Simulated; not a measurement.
# HfScN3: one candidate of a structure search, part 2 of 3

Where does this trial cell of HfScN3 go when cell and atoms are let free?

DFT PBE, scalar-relativistic, plane waves, PAW. The steps go on from the part before.

## (4) Coarse relaxation, continued

The end of the coarse run is made exact in the group found at a tolerance of 0.06 Å and reduced to its primitive cell.

Input file input.yaml:

```yaml
crystal:
  lattice:
    - [3.2684465304, 0.0, 0.0]
    - [0.0, 3.2684465304, 0.0]
    - [0.0, 0.0, 5.8005397137]
  atoms:
    - { symbol: Hf, position: [0.0, 0.0, 0.8995149539] }
    - { symbol: Sc, position: [0.5, 0.5, 0.4135501403] }
    - { symbol: "N", position: [0.5, 0.5, 0.0519858626] }
    - { symbol: "N", position: [0.5, 0.0, 0.6384745416] }
    - { symbol: "N", position: [0.0, 0.5, 0.6384745416] }
basis:
  ecutwfc: 420
kpoints:
  mp_grid: { grid: [6, 6, 4] }
hamiltonian:
  xc: pbe
scf:
  occupations: { method: gaussian, width: 0.1 }
  lower_state_search: "off"
output:
  forces: true
  stress: true
  eigenvalues: true
relax:
  adjacent_minimum: "off"
  f_tol: 0.04
  max_steps: 70
  cell: { stress_tol: 0.4 }
```

Started as:

```console
> dft run input.yaml --threads 1 --pin off --max-ram 2560MiB --backend cpu --events-out ev --progress --plain --runs-dir out
```

Output:

```text
Warning: RAYON_NUM_THREADS=1 ignored (pool sized by the plan → 1); use --threads N
Engine: dft, x86_64-unknown-linux-gnu
Pseudopotentials: kind: paw
Pseudopotential: Hf, paw, valence charge 26, recommended cutoff 420 eV (normal), Hf.paw
Pseudopotential: Sc, paw, valence charge 11, recommended cutoff 420 eV (normal), Sc.paw
Pseudopotential: N, paw, valence charge 5, recommended cutoff 420 eV (normal), N.paw
Functional definition: PBE
  parameter kappa = 0.804
  parameter beta = 0.06672455060314922
  exchange = pbe_x(kappa = kappa, mu = beta*pi^2/3)
  correlation = pbe_c(beta = beta)
Crystal: 5 atoms, lattice volume = 61.966 Å³
Basis set: ecut = 420 eV, 1219 PW (Γ), exchange–correlation on 48×48×80 points (8 copies of the dense FFT grid, shifted against one another)
Bands: 32, of which v1, the nominal top of the filled ones, is band 26 counted from 1 (25 counted from 0)
Symmetry: 8 space group operations
Space group: P4mm (ITA 99), of the structure as read, at distance tolerance 4.0e-5 Å
k-points: 30 of 144 (time reversal used)
Non-local potential: Hf, projectors of the file, l = 0: 3, l = 1: 2, l = 2: 2, l = 3: 3
Non-local potential: Sc, projectors of the file, l = 0: 3, l = 1: 2, l = 2: 3, l = 3: 1
Non-local potential: N, projectors of the file, l = 0: 2, l = 1: 2, l = 2: 1
PAW form: soft (Blöchl's): semilocal exchange-correlation on the pseudo side does not see the compensation charge
PAW one-centre angular grid: Hf, 590 points (default); XC on 64 Gauss nodes
PAW one-centre angular grid: Sc, 590 points (default); XC on 64 Gauss nodes
PAW one-centre angular grid: N, 110 points (default); XC on 64 Gauss nodes
Initial density: superposition of atomic densities (neutral atoms: chi_scale 0, normalization atom), corrected by the library's trained network
Initial wavefunctions: pseudopotential atomic-orbital guess
Functional: x = pbe(κ = 0.804, μ = 0.2195149727645171), c = pbe(β = 0.06672455060314922)
SCF iter   1: F=—  HF=-19012.130280 eV  |F-HF|=—  |Δ(HF+E_count)|=         —  Δρ=7.29e-3  dr2=3.43e-2  ethr=1.77e-3  ⟨swp⟩=4.2  Hψ=3160  notcnv=0
preconditioner: auto → LDOS  [insulator: Δε(μ)=0.144 eV  Ē_g=16.475 eV  σ=0.100 eV  W_gap=0.68  n_scr=16 (ndim 8)  ℏωp=32.7 eV  f_vac=0.023  D(μ)=0.52/eV (n_scr^D=2)  ε∞_Penn≈4.9  β→1.0]
SCF iter   2: F=—  HF=-19012.145469 eV  |F-HF|=—  |Δ(HF+E_count)|=   1.52e-2  Δρ=6.30e-3  dr2=8.62e-2  ethr=6.59e-5  ⟨swp⟩=2.0  Hψ=2042  notcnv=0  defer=44
SCF iter   3: F=—  HF=-19012.129091 eV  |F-HF|=—  |Δ(HF+E_count)|=   1.64e-2  Δρ=1.96e-3  dr2=7.87e-3  ethr=6.59e-5  ⟨swp⟩=2.0  Hψ=1837  notcnv=0  defer=43
SCF iter   4: F=—  HF=-19012.127282 eV  |F-HF|=—  |Δ(HF+E_count)|=   1.81e-3  Δρ=3.75e-4  dr2=1.65e-4  ethr=1.51e-5  ⟨swp⟩=2.2  Hψ=1405  notcnv=0  defer=41
SCF iter   5: F=—  HF=-19012.127252 eV  |F-HF|=—  |Δ(HF+E_count)|=   3.02e-5  Δρ=1.28e-4  dr2=1.30e-5  ethr=3.18e-7  ⟨swp⟩=2.0  Hψ=1625  notcnv=0  defer=41
SCF iter   6: F=—  HF=-19012.127360 eV  |F-HF|=—  |Δ(HF+E_count)|=   1.08e-4  Δρ=8.29e-5  dr2=6.38e-6  ethr=2.51e-8  ⟨swp⟩=2.0  Hψ=1641  notcnv=0  defer=36
SCF iter   7: F=—  HF=-19012.127359 eV  |F-HF|=—  |Δ(HF+E_count)|=   8.12e-7  Δρ=1.46e-5  dr2=1.27e-7  ethr=1.23e-8  ⟨swp⟩=2.0  Hψ=1398  notcnv=0  defer=36
SCF iter   8: F=-19012.127359 eV  HF=-19012.127359 eV  |F-HF|=5.40e-9  |Δ(HF+E_count)|=   3.31e-8  Δρ=4.91e-6  dr2=1.25e-8  ethr=1.92e-10  ⟨swp⟩=8.3  Hψ=3773  notcnv=0
SCF 1 converged in 8 iterations: F = -19012.127359 eV  dr2 = 1.25e-8
relax step   1: F+E_penalty+E_count = -19012.12735915 eV  Δ(F+E_penalty+E_count) = +0.000e0 eV  max|allowed force component| = 4.117e-1 eV/Å  Δτ_max = 0.0000 Å  P = -0.280 GPa  Ω = 61.966 Å³  (8 SCF iters, dr2 threshold 1.00e-7 eV, accepted)
Crystal: 5 atoms, lattice volume = 62.355 Å³
Initial density: handed on by an earlier stage of this run
Initial wavefunctions: those handed on with the density
iter 1 solved again at ethr=5.69e-5 eV; its pass at ethr=3.10e-3 eV (dr2=2.96e-2 eV) is discarded
SCF iter   1: F=—  HF=-19012.136509 eV  |F-HF|=—  |Δ(HF+E_count)|=         —  Δρ=5.15e-3  dr2=2.76e-2  ethr=5.69e-5  ⟨swp⟩=1.0  Hψ=4086  notcnv=0
preconditioner: auto → LDOS  [insulator: Δε(μ)=0.151 eV  Ē_g=16.418 eV  σ=0.100 eV  W_gap=0.72  n_scr=16 (ndim 8)  ℏωp=32.6 eV  f_vac=0.039  D(μ)=0.48/eV (n_scr^D=2)  ε∞_Penn≈4.9  β→1.0]
SCF iter   2: F=—  HF=-19012.147778 eV  |F-HF|=—  |Δ(HF+E_count)|=   1.13e-2  Δρ=8.46e-3  dr2=9.24e-2  ethr=5.31e-5  ⟨swp⟩=2.1  Hψ=1862  notcnv=0  recentre
SCF iter   3: F=—  HF=-19012.131976 eV  |F-HF|=—  |Δ(HF+E_count)|=   1.58e-2  Δρ=1.33e-3  dr2=1.35e-3  ethr=5.31e-5  ⟨swp⟩=2.0  Hψ=1879  notcnv=0  defer=39
SCF iter   4: F=—  HF=-19012.131791 eV  |F-HF|=—  |Δ(HF+E_count)|=   1.85e-4  Δρ=4.50e-4  dr2=1.09e-4  ethr=2.59e-6  ⟨swp⟩=2.0  Hψ=1398  notcnv=0  defer=39
SCF iter   5: F=—  HF=-19012.131865 eV  |F-HF|=—  |Δ(HF+E_count)|=   7.34e-5  Δρ=7.05e-5  dr2=1.45e-6  ethr=2.09e-7  ⟨swp⟩=2.0  Hψ=1405  notcnv=0  defer=39
SCF iter   6: F=-19012.131865 eV  HF=-19012.131865 eV  |F-HF|=4.34e-7  |Δ(HF+E_count)|=   5.00e-7  Δρ=2.17e-5  dr2=4.51e-7  ethr=9.62e-10  ⟨swp⟩=8.3  Hψ=4258  notcnv=0
SCF 2 converged in 6 iterations: F = -19012.131865 eV  dr2 = 4.51e-7
relax step   2: F+E_penalty+E_count = -19012.13186458 eV  Δ(F+E_penalty+E_count) = -4.505e-3 eV  max|allowed force component| = 1.239e-1 eV/Å  Δτ_max = 0.0214 Å  P = -0.217 GPa  Ω = 62.355 Å³  energy of the carried Pulay correction = -1.141e-3 eV  (6 SCF iters, dr2 threshold 5.00e-7 eV, accepted)
Crystal: 5 atoms, lattice volume = 62.211 Å³
Basis set: ecut = 420 eV, 1211 PW (Γ), exchange–correlation on 48×48×80 points (8 copies of the dense FFT grid, shifted against one another)
iter 1 solved again at ethr=1.18e-6 eV; its pass at ethr=3.10e-3 eV (dr2=6.12e-4 eV) is discarded
SCF iter   1: F=—  HF=-19012.132171 eV  |F-HF|=—  |Δ(HF+E_count)|=         —  Δρ=1.09e-3  dr2=5.86e-4  ethr=1.18e-6  ⟨swp⟩=2.0  Hψ=4801  notcnv=0
preconditioner: auto → LDOS  [insulator: Δε(μ)=0.150 eV  Ē_g=16.410 eV  σ=0.100 eV  W_gap=0.71  n_scr=16 (ndim 8)  ℏωp=32.6 eV  f_vac=0.037  D(μ)=0.47/eV (n_scr^D=2)  ε∞_Penn≈5.0  β→1.0]
SCF iter   2: F=—  HF=-19012.132440 eV  |F-HF|=—  |Δ(HF+E_count)|=   2.69e-4  Δρ=1.37e-3  dr2=2.05e-3  ethr=1.13e-6  ⟨swp⟩=2.0  Hψ=1680  notcnv=0  recentre
SCF iter   3: F=—  HF=-19012.132094 eV  |F-HF|=—  |Δ(HF+E_count)|=   3.45e-4  Δρ=4.53e-4  dr2=1.20e-4  ethr=1.13e-6  ⟨swp⟩=2.0  Hψ=1680  notcnv=0
SCF iter   4: F=—  HF=-19012.132175 eV  |F-HF|=—  |Δ(HF+E_count)|=   8.07e-5  Δρ=9.32e-5  dr2=5.86e-6  ethr=2.32e-7  ⟨swp⟩=2.0  Hψ=1442  notcnv=0
SCF iter   5: F=-19012.132174 eV  HF=-19012.132174 eV  |F-HF|=4.93e-8  |Δ(HF+E_count)|=   8.11e-7  Δρ=2.13e-5  dr2=1.80e-7  ethr=9.62e-10  ⟨swp⟩=3.3  Hψ=3975  notcnv=0
SCF 3 converged in 5 iterations: F = -19012.132174 eV  dr2 = 1.80e-7
relax step   3: F+E_penalty+E_count = -19012.13217422 eV  Δ(F+E_penalty+E_count) = -3.096e-4 eV  max|allowed force component| = 1.232e-1 eV/Å  Δτ_max = 0.0064 Å  P = +0.051 GPa  Ω = 62.211 Å³  energy of the carried Pulay correction = -7.203e-4 eV  (5 SCF iters, dr2 threshold 5.00e-7 eV, rejected (line search))
Crystal: 5 atoms, lattice volume = 62.238 Å³
iter 1 solved again at ethr=1.06e-7 eV; its pass at ethr=3.10e-3 eV (dr2=5.49e-5 eV) is discarded
SCF iter   1: F=—  HF=-19012.132622 eV  |F-HF|=—  |Δ(HF+E_count)|=         —  Δρ=4.51e-4  dr2=4.96e-5  ethr=1.06e-7  ⟨swp⟩=2.0  Hψ=4674  notcnv=0
preconditioner: auto → LDOS  [insulator: Δε(μ)=0.146 eV  Ē_g=16.413 eV  σ=0.100 eV  W_gap=0.70  n_scr=16 (ndim 8)  ℏωp=32.6 eV  f_vac=0.037  D(μ)=0.48/eV (n_scr^D=2)  ε∞_Penn≈4.9  β→1.0]
SCF iter   2: F=—  HF=-19012.132722 eV  |F-HF|=—  |Δ(HF+E_count)|=   9.98e-5  Δρ=1.97e-4  dr2=2.81e-5  ethr=9.54e-8  ⟨swp⟩=2.0  Hψ=1738  notcnv=0
SCF iter   3: F=—  HF=-19012.132711 eV  |F-HF|=—  |Δ(HF+E_count)|=   1.08e-5  Δρ=9.76e-5  dr2=1.00e-5  ethr=5.40e-8  ⟨swp⟩=2.0  Hψ=1678  notcnv=0
SCF iter   4: F=—  HF=-19012.132716 eV  |F-HF|=—  |Δ(HF+E_count)|=   4.87e-6  Δρ=2.79e-5  dr2=4.47e-7  ethr=1.93e-8  ⟨swp⟩=2.1  Hψ=1470  notcnv=0
SCF iter   5: F=—  HF=-19012.132714 eV  |F-HF|=—  |Δ(HF+E_count)|=   2.29e-6  Δρ=7.19e-6  dr2=2.98e-8  ethr=8.59e-10  ⟨swp⟩=2.0  Hψ=1676  notcnv=0
SCF iter   6: F=—  HF=-19012.132714 eV  |F-HF|=—  |Δ(HF+E_count)|=  6.04e-10  Δρ=2.97e-6  dr2=9.66e-9  ethr=5.72e-11  ⟨swp⟩=2.0  Hψ=1659  notcnv=0
SCF iter   7: F=-19012.132714 eV  HF=-19012.132714 eV  |F-HF|=9.68e-10  |Δ(HF+E_count)|=  4.80e-10  Δρ=1.35e-6  dr2=1.33e-9  ethr=6.15e-12  ⟨swp⟩=4.0  Hψ=2937  notcnv=0
SCF 4 converged in 7 iterations: F = -19012.132714 eV  dr2 = 1.33e-9
relax step   4: F+E_penalty+E_count = -19012.13271376 eV  Δ(F+E_penalty+E_count) = -8.492e-4 eV  max|allowed force component| = 4.950e-2 eV/Å  Δτ_max = 0.0029 Å  P = -0.001 GPa  Ω = 62.238 Å³  energy of the carried Pulay correction = -7.980e-4 eV  (7 SCF iters, accepted)
Crystal: 5 atoms, lattice volume = 62.255 Å³
iter 1 solved again at ethr=1.02e-7 eV; its pass at ethr=3.10e-3 eV (dr2=5.33e-5 eV) is discarded
SCF iter   1: F=—  HF=-19012.132676 eV  |F-HF|=—  |Δ(HF+E_count)|=         —  Δρ=3.85e-4  dr2=5.47e-5  ethr=1.02e-7  ⟨swp⟩=2.3  Hψ=4169  notcnv=0
preconditioner: auto → LDOS  [insulator: Δε(μ)=0.142 eV  Ē_g=16.411 eV  σ=0.100 eV  W_gap=0.68  n_scr=16 (ndim 8)  ℏωp=32.6 eV  f_vac=0.037  D(μ)=0.50/eV (n_scr^D=2)  ε∞_Penn≈4.9  β→1.0]
SCF iter   2: F=—  HF=-19012.132763 eV  |F-HF|=—  |Δ(HF+E_count)|=   8.61e-5  Δρ=1.91e-4  dr2=2.19e-5  ethr=1.02e-7  ⟨swp⟩=2.0  Hψ=1708  notcnv=0
SCF iter   3: F=—  HF=-19012.132755 eV  |F-HF|=—  |Δ(HF+E_count)|=   7.23e-6  Δρ=7.73e-5  dr2=4.61e-6  ethr=4.22e-8  ⟨swp⟩=2.0  Hψ=1677  notcnv=0
SCF iter   4: F=—  HF=-19012.132754 eV  |F-HF|=—  |Δ(HF+E_count)|=   9.16e-7  Δρ=1.75e-5  dr2=2.25e-7  ethr=8.87e-9  ⟨swp⟩=2.0  Hψ=1444  notcnv=0
SCF iter   5: F=-19012.132754 eV  HF=-19012.132754 eV  |F-HF|=1.11e-9  |Δ(HF+E_count)|=   3.81e-8  Δρ=4.52e-6  dr2=6.69e-9  ethr=2.95e-10  ⟨swp⟩=4.3  Hψ=3311  notcnv=0
SCF 5 converged in 5 iterations: F = -19012.132754 eV  dr2 = 6.69e-9
relax step   5: F+E_penalty+E_count = -19012.13275432 eV  Δ(F+E_penalty+E_count) = -4.057e-5 eV  max|allowed force component| = 1.175e-2 eV/Å  Δτ_max = 0.0020 Å  P = -0.026 GPa  Ω = 62.255 Å³  energy of the carried Pulay correction = -8.476e-4 eV  (5 SCF iters, dr2 threshold 1.53e-7 eV, accepted)
Initial wavefunctions: pseudopotential atomic-orbital guess (no wavefunctions were taken with the density)
iter 1 solved again at ethr=7.97e-8 eV; its pass at ethr=3.10e-3 eV (dr2=4.14e-5 eV) is discarded
SCF iter   1: F=—  HF=-19012.133338 eV  |F-HF|=—  |Δ(HF+E_count)|=         —  Δρ=3.14e-5  dr2=7.50e-8  ethr=7.97e-8  ⟨swp⟩=3.0  Hψ=5738  notcnv=0
preconditioner: auto → LDOS  [insulator: Δε(μ)=0.143 eV  Ē_g=16.410 eV  σ=0.100 eV  W_gap=0.69  n_scr=16 (ndim 8)  ℏωp=32.6 eV  f_vac=0.037  D(μ)=0.49/eV (n_scr^D=2)  ε∞_Penn≈4.9  β→1.0]
SCF iter   2: F=—  HF=-19012.133430 eV  |F-HF|=—  |Δ(HF+E_count)|=   9.26e-5  Δρ=1.30e-5  dr2=1.13e-7  ethr=1.44e-10  ⟨swp⟩=2.7  Hψ=2003  notcnv=0
SCF iter   3: F=—  HF=-19012.133430 eV  |F-HF|=—  |Δ(HF+E_count)|=   2.28e-8  Δρ=9.03e-6  dr2=7.33e-8  ethr=1.44e-10  ⟨swp⟩=2.1  Hψ=1744  notcnv=0
SCF iter   4: F=—  HF=-19012.133430 eV  |F-HF|=—  |Δ(HF+E_count)|=   1.89e-8  Δρ=2.43e-6  dr2=4.28e-9  ethr=1.41e-10  ⟨swp⟩=2.2  Hψ=1507  notcnv=0
SCF iter   5: F=-19012.133430 eV  HF=-19012.133430 eV  |F-HF|=5.49e-10  |Δ(HF+E_count)|=   1.60e-9  Δρ=1.04e-6  dr2=7.21e-10  ethr=6.15e-12  ⟨swp⟩=4.4  Hψ=3385  notcnv=0
SCF 6 converged in 5 iterations: F = -19012.133430 eV  dr2 = 7.21e-10
relax step   6: F+E_penalty+E_count = -19012.13343016 eV  Δ(F+E_penalty+E_count) = -6.758e-4 eV  max|allowed force component| = 1.179e-2 eV/Å  Δτ_max = 0.0000 Å  P = -0.003 GPa  Ω = 62.255 Å³  stress off target by 2.82e-2 GPa  SCF on the basis re-selected at this cell (its energy is not comparable with the rows above)  (5 SCF iters)
basis re-selected at this cell: Δ(F+E_penalty+E_count) = -6.758e-4 eV, ΔP = +0.023 GPa vs the last step (what re-selecting the basis moved, of the pressure what is left beyond the Pulay correction that the steps carried, after the strain that the cell walked since its last selection, with what the two solves' SCF thresholds leave and, on support functions, any second-order correction that the steps lacked; it is no measure of the basis error at this ecutwfc). This SCF's stress stands 2.82e-2 GPa from its target on what of the cell is left free (relax.cell.stress_tol is 4.00e-1 GPa) and its largest allowed force component is 1.18e-2 eV/Å (relax.f_tol is 4.00e-2 eV/Å): within both
SCF converged after 5 iterations
Free energy (F): -19012.133430 eV
Harris-Foulkes:  -19012.133430 eV  (|F-HF|=5.49e-10)
Internal energy: -19012.130960 eV  (E = F + TS)
E sigma→0 (E₀):  -19012.132195 eV
Entropy (-TS):   -0.002470 eV (-0.494 meV/atom)
Fermi energy:    13.516142 eV
--- Per-component energies (eV) ---
  E_band       = -153.849106
  E_kinetic    = 1069.051760
  E_local      = -7771.844268  (includes V_loc(G=0)·N_el)
  E_nonlocal   = -1024.348494
  E_hartree    = 3470.890592
  E_xc         = -584.334029
  E_vxc        = -624.210140  (∫ρ·V_xc dr)
  E_paw        = -8261.437528  (= ΣΔE_a)
  E_vpaw       = 1255.720474  (= ΣTr[D̂ρ^β])
  E_aug_tail   = 0.000296  (compensation charges beyond the density's cutoff)
  E_ewald      = -5910.109289
  E_smearing   = -0.002470  (= −TS)
  E_closure    = 0.000000  (closes the sum)
  Σ components = -19012.133430   (vs F -19012.133430, Δ=0.00e0)
--- Forces (eV/Å), atoms counted from 1 ---
  atom   1  Hf    -0.00000000     0.00000000     0.00319852
  atom   2  Sc    -0.00000000     0.00000000     0.01178708
  atom   3  N      0.00000000     0.00000000     0.00408832
  atom   4  N      0.00000000     0.00000000    -0.00953636
  atom   5  N     -0.00000000    -0.00000000    -0.00953636
  max |Σ_I F_I| component: 1.19e-6 eV/Å
--- Stress (GPa, compression-positive) ---
        0.010031      -0.000000      -0.000000
       -0.000000       0.010031       0.000000
       -0.000000       0.000000      -0.028161
  P = ⅓ Tr σ = -0.0027 GPa (-0.027 kbar)
--- Band table (eV; the first three rows and the last of 30) ---
  k-point 0: bands = ["-48.3263", "-34.7557", "-17.1675", "-16.7952", "-16.7952", "-13.4820", "-13.4484", "-13.4484", "-2.1734", "0.7482", "1.3398", "1.7326", "1.7326", "1.7658", "1.7720", "1.7760", "1.7760", "2.3049", "8.0927", "8.8306", "8.8306", "10.0296", "11.8352", "12.4650", "12.4650", "14.1842", "14.1842", "14.3895", "15.6637", "17.2320", "17.5188", "18.2541"]
  k-point 1: bands = ["-48.3263", "-34.7557", "-17.1654", "-16.7952", "-16.7952", "-13.4886", "-13.4486", "-13.4486", "-2.0689", "0.5978", "1.3389", "1.7325", "1.7325", "1.7534", "1.7720", "1.7759", "1.7759", "2.3086", "8.2988", "8.8589", "8.8589", "9.9738", "11.3623", "12.2694", "12.2694", "14.4168", "14.4168", "14.8266", "15.9731", "17.5487", "17.5620", "18.2011"]
  k-point 2: bands = ["-48.3263", "-34.7558", "-17.1633", "-16.7951", "-16.7951", "-13.4952", "-13.4487", "-13.4487", "-1.9525", "0.4347", "1.3381", "1.7325", "1.7325", "1.7436", "1.7720", "1.7758", "1.7758", "2.3124", "8.5526", "8.8889", "8.8889", "9.9205", "10.8942", "12.1042", "12.1042", "14.6215", "14.6215", "15.3126", "16.3544", "17.6135", "17.9609", "18.1398"]
  k-point 29: bands = ["-48.2998", "-34.7079", "-17.1087", "-17.1087", "-17.0451", "-13.7249", "-13.7249", "-13.3702", "0.1376", "0.1376", "1.0108", "1.7375", "1.7466", "1.7466", "1.7618", "1.8155", "1.8155", "1.8505", "7.2180", "7.6018", "10.1323", "10.1323", "10.9547", "10.9547", "12.5049", "14.2248", "14.8694", "15.2315", "17.4791", "17.4791", "18.6837", "18.7845"]
--- Relaxed structure (5 steps of the walk, 4 accepted, 1 SCFs on fresh bases) ---
  F+E_penalty+E_count = -19012.13343016 eV   max|allowed force component| = 1.179e-2 eV/Å   (the final SCF, on the basis selected at the relaxed cell)
  cell:  # Å, volume = 62.2545 Å³
    - [3.2811889299807033, 0.0, -2.8633250368722936e-33]
    - [0.0, 3.2811889299807033, 0.0]
    - [-5.081567171171263e-33, 0.0, 5.78240200015257]
  atoms:
    - { symbol: Hf, position: [3.653345876745773e-34, 0.0, 0.8961250092120735] }
    - { symbol: Sc, position: [0.5, 0.5, 0.4146979629618224] }
    - { symbol: N, position: [0.5, 0.5, 0.05295383824222444] }
    - { symbol: N, position: [0.5, 0.0, 0.63911161479194] }
    - { symbol: N, position: [1.0017238694302924e-34, 0.5, 0.63911161479194] }
```

It took 79 s on 1 thread of Intel Xeon at 2.50GHz (Skylake/Cascade Lake), shared host; peak memory 0.39 GiB.

Relaxation path:

```
step  E - E(step 1) (eV/cell)  largest force component (eV/Å)  pressure (GPa)  volume (Å³)
   1                   0.0000                          0.4117           -0.28        61.97
   2                  -0.0045                          0.1239           -0.22        62.35
   3                  -0.0048                          0.1232            0.05        62.21
   4                  -0.0054                          0.0495            0.00        62.24
   5                  -0.0054                          0.0117           -0.03        62.25
   6                  -0.0061                          0.0118            0.00        62.25
```

Step 1 is the start. Step 6 repeats the geometry before it on a plane-wave basis chosen anew for that cell, so its energy need not be comparable with the rows above. Step 3 was tried and not accepted.

|  | before | after | change |
| --- | --- | --- | --- |
| a (Å) | 3.268 | 3.281 | +0.4 % |
| b (Å) | 3.268 | 3.281 | +0.4 % |
| c (Å) | 5.801 | 5.782 | -0.3 % |
| volume (Å³/atom) | 12.39 | 12.45 | +0.5 % |
| shortest distance (Å) | 2.091 | 2.092 | 0.0 % |
| space group (0.01 Å) | P4mm | P4mm | same |

Forces and stress were held to the start's 8 operations: a distortion of lower symmetry was not tested.

## (5) Spin check on a coarse mesh

Input file input.yaml:

```yaml
crystal:
  lattice:
    - [3.28118893, 0.0, 0.0]
    - [0.0, 3.28118893, 0.0]
    - [0.0, 0.0, 5.7824020002]
  atoms:
    - { symbol: Hf, position: [0.0, 0.0, 0.8961250092] }
    - { symbol: Sc, position: [0.5, 0.5, 0.414697963], spin: 1.0 }
    - { symbol: "N", position: [0.5, 0.5, 0.0529538382] }
    - { symbol: "N", position: [0.5, 0.0, 0.6391116148] }
    - { symbol: "N", position: [0.0, 0.5, 0.6391116148] }
basis:
  ecutwfc: 420
kpoints:
  mp_grid: { grid: [6, 6, 4] }
hamiltonian:
  xc: pbe
scf:
  occupations: { method: gaussian, width: 0.1 }
  lower_state_search: "off"
output:
  forces: true
  stress: true
  eigenvalues: true
  populations: true
magnetization:
  spin_polarized: true
```

Started as:

```console
> dft run input.yaml --threads 1 --pin off --max-ram 2560MiB --backend cpu --events-out ev --progress --plain --runs-dir out
```

Output (excerpt; [...] marks lines left out):

```text
[...]
SCF converged after 18 iterations
Magnetization: 0.0000 μB (26.0000 up, 26.0000 down)
Absolute magnetization: 0.0000 μB (∫|ρ↑−ρ↓|, with the PAW one-centre terms)
Spin contamination: 0.0000 ħ² per cell (⟨S²⟩ above its minimum at these occupations)
[...]
       -0.000000       0.010059      -0.000000
        0.000000      -0.000000      -0.028168
  P = ⅓ Tr σ = -0.0027 GPa (-0.027 kbar)
--- Band table (eV; the first three rows and the last of 60) ---
[...]
--- Löwdin populations: 5 sites ---
  site symbol       q [e]    m [muB]
     0     Hf     24.9221    -0.0000
     1     Sc     10.1270     0.0000
     2      N      5.8411     0.0000
     3      N      5.4892     0.0000
     4      N      5.4892     0.0000
  spilling = 0.002528 (of n_electrons = 52.000000)
```

Run time: 42 s. Hardware: 1 thread of Intel Xeon at 2.50GHz (Skylake/Cascade Lake), shared host; peak memory 0.41 GiB.

Per atom:

```csv
atom,Löwdin electrons
Hf1,24.92
Sc2,10.13
N3,5.84
N4,5.49
N5,5.49
```

The same cell is solved with trial moments on Sc. The largest site moment that stays is 0.00 μB and the cell's total 0.00 μB. The workflow keeps spin only above 0.25 μB on a site, so the next run goes without spin.

(Part 2 of 3 ends here.)
